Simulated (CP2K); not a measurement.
# CH3ClF2Si (SMILES C[Si](F)(F)Cl) at GFN1-xTB

Aim: the vertical ionisation energy of CH3ClF2Si at GFN1-xTB, from 2 runs. 

Program for the calculation: CP2K 2026.2.

2 further runs of the same task are left out: 2 that didn't finish.

### Step 1. The system as given

CH3ClF2Si has 8 atoms, charge 0, and is taken as a singlet. SMILES: `C[Si](F)(F)Cl`. The shape is that of a PBE0-D4/def2-TZVP optimisation.

Bond lengths: C1–Si2 1.831 Å, Si2–F3 1.581 Å, Si2–F4 1.582 Å, Si2–Cl5 2.029 Å, C1–H6 1.092 Å, C1–H7 1.091 Å, C1–H8 1.092 Å. Some angles: C1–Si2–F3 111.0°, C1–Si2–F4 110.9°, C1–Si2–Cl5 112.6°, F3–Si2–F4 106.6°, F3–Si2–Cl5 107.7°, F4–Si2–Cl5 107.7°, Si2–C1–H6 110.1°, Si2–C1–H7 110.5°, Si2–C1–H8 110.5°, H6–C1–H7 108.6°.

### Step 2. The energy at GFN1-xTB

molecule.pdb

```
HETATM    1 C    MOL A   1      -0.808  -0.299   0.512  1.00  0.00           C
HETATM    2 Si   MOL A   1       0.691   0.151  -0.439  1.00  0.00          SI
HETATM    3 F    MOL A   1       1.987  -0.472   0.219  1.00  0.00           F
HETATM    4 F    MOL A   1       0.616  -0.416  -1.914  1.00  0.00           F
HETATM    5 Cl   MOL A   1       0.963   2.158  -0.561  1.00  0.00          CL
HETATM    6 H    MOL A   1      -0.917  -1.385   0.550  1.00  0.00           H
HETATM    7 H    MOL A   1      -0.740   0.080   1.533  1.00  0.00           H
HETATM    8 H    MOL A   1      -1.699   0.125   0.044  1.00  0.00           H
END
```

gas.inp

```
&GLOBAL
    PROJECT_NAME gas
    RUN_TYPE ENERGY
    PRINT_LEVEL MEDIUM
&END GLOBAL

&FORCE_EVAL
    METHOD QS
    &DFT
        &QS
            METHOD XTB
            EPS_DEFAULT 1.0E-10
            &XTB
                GFN_TYPE 1
                CHECK_ATOMIC_CHARGES F
            &END XTB
        &END QS
        &POISSON
            PERIODIC NONE
            POISSON_SOLVER ANALYTIC
        &END POISSON
        &SCF
            SCF_GUESS ATOMIC
            EPS_SCF 1.0E-07
            MAX_SCF 80
            ADDED_MOS 8
            &DIAGONALIZATION
                ALGORITHM STANDARD
            &END DIAGONALIZATION
            &MIXING
                METHOD BROYDEN_MIXING
                ALPHA 0.4
                NBUFFER 8
            &END MIXING
        &END SCF
        &PRINT
            &MOMENTS
                PERIODIC F
                REFERENCE COM
                MAX_MOMENT 1
            &END MOMENTS
            &MO ON
                ENERGIES T
                OCCUPATION_NUMBERS T
                NDIGITS 6
                &EACH
                    QS_SCF 0
                &END EACH
                ADD_LAST NUMERIC
            &END MO
            &HIRSHFELD OFF
            &END HIRSHFELD
        &END PRINT
    &END DFT
    &SUBSYS
        &CELL
            ABC 15.7 15.5 15.4
            PERIODIC NONE
        &END CELL
        &TOPOLOGY
            COORD_FILE_NAME molecule.pdb
            COORD_FILE_FORMAT PDB
            CONN_FILE_FORMAT OFF
            &CENTER_COORDINATES
            &END CENTER_COORDINATES
        &END TOPOLOGY
    &END SUBSYS
&END FORCE_EVAL
```

Run with:

```
$ OMP_NUM_THREADS=1 cp2k.psmp -i gas.inp > gas.out 2>&1
```

Standard output, cut to the lines that bear on the results:

```text
CP2K| version string:                                       CP2K version 2026.2
[...]
 GLOBAL| Method name                                                        CP2K
[...]
 GLOBAL| Run type                                                         ENERGY
[...]
                             - Atoms:                                          8
[...]
                             - Spherical basis functions:                     36
[...]
 Number of electrons:                                                         32
[...]
     1 NoMix/Diag. 0.40E+00    0.0     0.66874121       -20.2406872714 -2.02E+01
[...]
    65 Broy./Diag. 0.40E+00    0.0     0.00000009       -20.3438852220  3.98E-08
  *** SCF run converged in    65 steps ***
[...]
 TB_DIPOLE| Moment [Debye]         -1.75517688       0.32765317       1.13991100
 TB_DIPOLE| Derivative [a.u.]       0.00000000       0.00000000       0.00000000
[...]
 ENERGY| Total FORCE_EVAL ( QS ) energy [hartree]            -20.343885222013007
[...]
```

Run time: 0.32 s. Hardware: 1 thread of Arm Neoverse V2, shared host.

### Step 3. The doublet cation, same level

molecule.pdb is that of step 2.

qs.inp

```
&GLOBAL
    PROJECT qs
    RUN_TYPE ENERGY
    PRINT_LEVEL MEDIUM
&END GLOBAL

&FORCE_EVAL
    METHOD QUICKSTEP
    &DFT
        CHARGE 1
        MULTIPLICITY 2
        UKS T
        &QS
            METHOD XTB
            EPS_DEFAULT 1.0E-10
            &XTB
                GFN_TYPE 1
                CHECK_ATOMIC_CHARGES F
            &END XTB
        &END QS
        &POISSON
            PERIODIC NONE
            POISSON_SOLVER ANALYTIC
        &END POISSON
        &SCF
            SCF_GUESS ATOMIC
            EPS_SCF 1.0E-07
            MAX_SCF 40
            &OT ON
                MINIMIZER CG
                PRECONDITIONER FULL_SINGLE_INVERSE
            &END OT
            &OUTER_SCF
                EPS_SCF 1.0E-07
                MAX_SCF 10
            &END OUTER_SCF
        &END SCF
        &PRINT
            &MOMENTS
                PERIODIC F
                REFERENCE COM
                MAX_MOMENT 1
            &END MOMENTS
            &MO_CUBES
                NLUMO 3
                NHOMO -1
                WRITE_CUBE F
            &END MO_CUBES
            &HIRSHFELD OFF
            &END HIRSHFELD
        &END PRINT
    &END DFT
    &SUBSYS
        &CELL
            ABC [angstrom] 15.7 15.5 15.4
            PERIODIC NONE
        &END CELL
        &TOPOLOGY
            COORD_FILE_NAME molecule.pdb
            COORD_FILE_FORMAT PDB
            CONN_FILE_FORMAT OFF
            &CENTER_COORDINATES
            &END CENTER_COORDINATES
        &END TOPOLOGY
    &END SUBSYS
&END FORCE_EVAL
```

Run with:

```
$ OMP_NUM_THREADS=1 cp2k.psmp qs.inp > qs.out
```

Standard output, cut to the lines that bear on the results:

```text
CP2K| version string:                                       CP2K version 2026.2
[...]
 GLOBAL| Method name                                                        CP2K
[...]
 GLOBAL| Run type                                                         ENERGY
[...]
                             - Atoms:                                          8
[...]
                             - Spherical basis functions:                     36
[...]
 Number of electrons:                                                         16
[...]
     1 OT CG       0.80E-01    0.0     0.06812984       -19.6059131017 -1.96E+01
[...]
    32 OT CG       0.20E+00    0.0     0.00000007       -19.7772936433 -1.47E-12
  *** SCF run converged in    32 steps ***
[...]
 TB_DIPOLE| Moment [Debye]         -4.14359350       1.06553340       2.69315467
 TB_DIPOLE| Derivative [a.u.]       0.00000000       0.00000000       0.00000000
[...]
 ENERGY| Total FORCE_EVAL ( QS ) energy [hartree]            -19.777293643309140
[...]
```

Wall time 0.8 s (1 thread of Arm Neoverse V2, shared host).

### Step 4. Summary of results

At GFN1-xTB:

| quantity | value |
| --- | --- |
| singlet CH3ClF2Si: total energy | -20.34389 Eh |
| singlet CH3ClF2Si: dipole moment (from atomic charges alone) | 2.12 D |
| singlet CH3ClF2Si: HOMO energy | -12.45 eV |
| singlet CH3ClF2Si: LUMO energy | -4.18 eV |
| singlet CH3ClF2Si: HOMO–LUMO gap | 8.27 eV |
| singlet CH3ClF2Si: dispersion energy | -6.67 kJ/mol |
| doublet cation: total energy | -19.77729 Eh |
| doublet cation: HOMO energy (highest over α and β) | -18.43 eV |
| doublet cation: dispersion energy | -6.67 kJ/mol |
| vertical ionisation energy (to the doublet cation) | 15.418 eV |

The vertical ionisation energy comes to 15.42 eV (356 kcal/mol). No empirical shift is applied, and without it xTB methods put this difference several eV too high. The dipole (singlet CH3ClF2Si) comes from point charges on the atoms alone, without atomic dipoles, so it is partial.
